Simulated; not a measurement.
This script for a rigid scan of one bond length of Br₂HSb, SMILES [Br][SbH][Br] with the Python package of the program (0.2.0) holds a mistake.

Input file `br2hsb.xyz`:
```text
4

Br   -2.05540   -0.00320   -0.07930
Sb    0.31680    0.02310   -0.92770
Br    1.00750   -1.53970    0.95730
H     0.78670    1.45950    0.02940
```

Script `br2hsb_scan.py`:
```python
"""Stretching a bond of Br2HSb, the rest held rigid."""

import dft as az
import numpy as np

BASIS = "def2-SVP"
FUNCTIONAL = "PBE0"
VDW = "d3bj"
CUTOFF = 500


def main() -> None:
    geometry = az.Crystal.molecule_from_extxyz("br2hsb.xyz")

    symbols = [site.symbol for site in geometry.cartesian_sites]
    start = np.array([site.position_ang for site in geometry.cartesian_sites])
    axis = (start[3] - start[1]) / np.linalg.norm(start[3] - start[1])
    moving = [3]
    lengths, energies = [1.574, 1.646, 1.717, 1.789, 1.86, 1.932, 2.004, 2.111], []
    for length in lengths:
        xyz = start.copy()
        xyz[moving] += (length - np.linalg.norm(start[3] - start[1])) * axis
        point = az.Crystal.molecule()
        for symbol, place in zip(symbols, xyz):
            point = point.atom(symbol, place.tolist())
        setup = (
            point.calculation()
            .basis(gaussian=BASIS)
            .functional(FUNCTIONAL, dispersion=VDW)
            .basis(CUTOFF)
        )
        report = setup.run(threads=1, backend="cpu").report
        energies.append(report["free_energy_ev"])
        print(f"r = {length:6.3f} A  E = {energies[-1]:.5f} eV  <S^2> = {abs(report['mean_field']['state']['spin_squared']):.3f}")

    # quartic fit about the minimum
    fit = np.polynomial.Polynomial.fit(lengths, np.array(energies) - min(energies), 4).convert()
    roots = [r.real for r in fit.deriv().roots() if abs(r.imag) < 1e-9 and fit.deriv(2)(r.real) > 0]
    r_e = min(roots, key=lambda r: abs(r - lengths[int(np.argmin(energies))]))
    print(f"minimum of the fit at {r_e:.4f} A, force constant {fit.deriv(2)(r_e):.2f} eV/A^2")


if __name__ == "__main__":
    main()
```

```console
$ python br2hsb_scan.py
Traceback (most recent call last):
  File "br2hsb_scan.py", line 44, in <module>
    main()
    ~~~~^^
  File "br2hsb_scan.py", line 32, in main
    report = setup.run(threads=1, backend="cpu").report
             ~~~~~~~~~^^^^^^^^^^^^^^^^^^^^^^^^^^
  ...
dft.RefusalError: invalid value for `basis.gaussian`: such a run doesn't read basis.ecutwfc; remove what it names
```
(Library frames cut from the traceback.)

Why does it end like this?

The fault: a plane-wave cutoff beside a Gaussian basis. The correction:

```diff
--- before
+++ after
@@ -8,3 +8,2 @@
 VDW = "d3bj"
-CUTOFF = 500
 
@@ -29,3 +28,2 @@
             .functional(FUNCTIONAL, dispersion=VDW)
-            .basis(CUTOFF)
         )
```

With that change:

```console
$ python br2hsb_scan.py
r =  1.574 A  E = -146615.27574 eV  <S^2> = 0.000
r =  1.646 A  E = -146615.42086 eV  <S^2> = 0.000
r =  1.717 A  E = -146615.46689 eV  <S^2> = 0.000
r =  1.789 A  E = -146615.43993 eV  <S^2> = 0.000
r =  1.860 A  E = -146615.35970 eV  <S^2> = 0.000
r =  1.932 A  E = -146615.23904 eV  <S^2> = 0.000
r =  2.004 A  E = -146615.09088 eV  <S^2> = 0.000
r =  2.111 A  E = -146614.83989 eV  <S^2> = 0.000
minimum of the fit at 1.7237 A, force constant 14.00 eV/A^2
```

Reading the output:
- Total energies depend on the basis set; only differences at equal settings carry meaning.
- The rest of the molecule is held rigid at a force-field or estimated start geometry, and the basis set is modest; single-reference methods fail as a bond breaks.
- def2 sets replace the cores of elements past krypton by effective core potentials.
- The orbitals are restricted, so S² is zero by construction.
- Hardware and time: 31 s on 1 thread of Intel(R) Xeon(R) Processor @ 2.30GHz, on a shared host, peak memory 0.34 GiB.
